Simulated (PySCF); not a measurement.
**C2H6BOS− (SMILES O=S1C[BH2-]C1) at PBE0/6-311+G(d,p)**

Aim: the vertical singlet–triplet gap of C2H6BOS− at PBE0/6-311+G**, from 2 runs. Input form: a Python script.

Program for the calculation: PySCF 2.14.0.

**1. The system as given**

The species is C2H6BOS− (11 atoms), meant as a singlet with charge -1. SMILES: `O=S1C[BH2-]C1`. Geometry: relaxed at GFN2-xTB.

Bond lengths: O1–S2 1.503 Å, S2–C3 1.827 Å, C3–B4 1.655 Å, S2–C5 1.827 Å, B4–C5 1.655 Å, C3–H6 1.094 Å, C3–H7 1.090 Å, B4–H8 1.210 Å, B4–H9 1.211 Å, C5–H10 1.094 Å, C5–H11 1.090 Å. Some angles: O1–S2–C3 110.8°, O1–S2–C5 110.8°, C3–S2–C5 80.8°, S2–C3–B4 89.7°, C3–B4–C5 91.3°, S2–C5–B4 89.7°, S2–C3–H6 111.3°, S2–C3–H7 107.5°, B4–C3–H6 122.1°, B4–C3–H7 115.3°.

**2. The energy at PBE0/6-311+G(d,p)**

Input file geometry.xyz:

```xyz
11

O     -0.501450     2.370210    -0.740100
S      0.454980     1.217410    -0.620860
C      0.349650     0.455620     1.036880
B      0.188660    -1.034020     0.333220
C     -0.361930    -0.353690    -1.071560
H      1.216800     0.717850     1.649550
H     -0.547720     0.842940     1.519740
H      1.263910    -1.566850     0.174810
H     -0.593770    -1.777710     0.882970
H     -0.033600    -0.704130    -2.054570
H     -1.435530    -0.167620    -1.110080
```

Input file calc.py:

```python
from pyscf import gto, dft

mol = gto.Mole()
mol.atom = 'geometry.xyz'
mol.charge = -1
mol.basis = '6-311+g**'
mol.max_memory = 1860
mol.verbose = 3
mol.build()

mf = dft.RKS(mol, xc='pbe0')
mf.grids.level = 4
mf.conv_tol = 1e-10
mf.kernel()
if not mf.converged:
    mf = mf.newton().run(mf.mo_coeff, mf.mo_occ)

energy = mf.e_tot
print('E = %.10f Eh' % energy)
```

The run is started by

```bash
$ OMP_NUM_THREADS=1 python calc.py
```

Log:

```text
converged SCF energy = -577.788735966293
E = -577.7887359663 Eh
```

It took 16 s on 1 thread of AMD EPYC 9R45 (Zen 5), shared host; peak memory 1.1 GiB.

**3. The triplet, same level**

Input file run.py:

```python
from pyscf import gto, dft

mol = gto.Mole()
mol.atom = '''
O   -0.501450   2.370210  -0.740100
S    0.454980   1.217410  -0.620860
C    0.349650   0.455620   1.036880
B    0.188660  -1.034020   0.333220
C   -0.361930  -0.353690  -1.071560
H    1.216800   0.717850   1.649550
H   -0.547720   0.842940   1.519740
H    1.263910  -1.566850   0.174810
H   -0.593770  -1.777710   0.882970
H   -0.033600  -0.704130  -2.054570
H   -1.435530  -0.167620  -1.110080
'''
mol.basis = '6-311+g**'
mol.charge = -1
mol.verbose = 4
mol.max_memory = 1860
mol.spin = 2
mol.build()

mf = dft.UKS(mol, xc='pbe0')
mf.grids.level = 4
mf.conv_tol = 1e-10
mf.kernel()
if not mf.converged:
    mf = mf.newton().run(mf.mo_coeff, mf.mo_occ)

etot = mf.e_tot
print('E(%s) = %.9f' % ('PBE0', etot))
```

The run is started by

```bash
$ OMP_NUM_THREADS=1 python run.py
```

Log:

```text
PySCF version 2.14.0

[... 65 lines left out ...]
[... the frontier-level lines of each cycle are left out ...]
[... 17 lines left out ...]
[... 17 lines left out ...]
[... 17 lines left out ...]
[... 17 lines left out ...]
[... 17 lines left out ...]
[... 17 lines left out ...]
[... 17 lines left out ...]
[... 5 lines left out ...]

cycle= 24 E= -577.635590809215  delta_E= -1.65e-10  |g|= 3.16e-06  |ddm|= 0.0354


cycle= 25 E= -577.635590809419  delta_E= -2.04e-10  |g|= 2.95e-06  |ddm|= 0.0143


cycle= 26 E= -577.635590809424  delta_E= -5.91e-12  |g|= 1.29e-06  |ddm|= 0.0179


Extra cycle  E= -577.635590809432  delta_E= -7.96e-12  |g|= 1.54e-06  |ddm|= 0.000606
converged SCF energy = -577.635590809432  <S^2> = 2.0067076  2S+1 = 3.0044684
E(PBE0) = -577.635590809
```

Run time: 49 s. Hardware: 1 thread of AMD EPYC 9R45 (Zen 5), shared host; peak memory 1.1 GiB.

**4. Summary of results**

Level: PBE0/6-311+G**.

| quantity | value |
| --- | --- |
| singlet: total energy | -577.78874 Eh |
| singlet: HOMO energy | -1.42 eV |
| singlet: LUMO energy | 3.77 eV |
| singlet: HOMO–LUMO gap (to an unbound level, set by the basis) | 5.20 eV |
| triplet: total energy | -577.63559 Eh |
| triplet: HOMO energy (highest over α and β) | 1.97 eV |
| triplet: ⟨S²⟩ | 2.007 |
| vertical energy of the triplet above the singlet | 4.167 eV |

What this shows: At this shape the triplet lies 4.17 eV (402 kJ/mol) above the singlet. For an anion a state so high probably lies above electron detachment. The HOMO (triplet) lies at positive energy, 1.97 eV; only total energies tell whether the electron is bound.
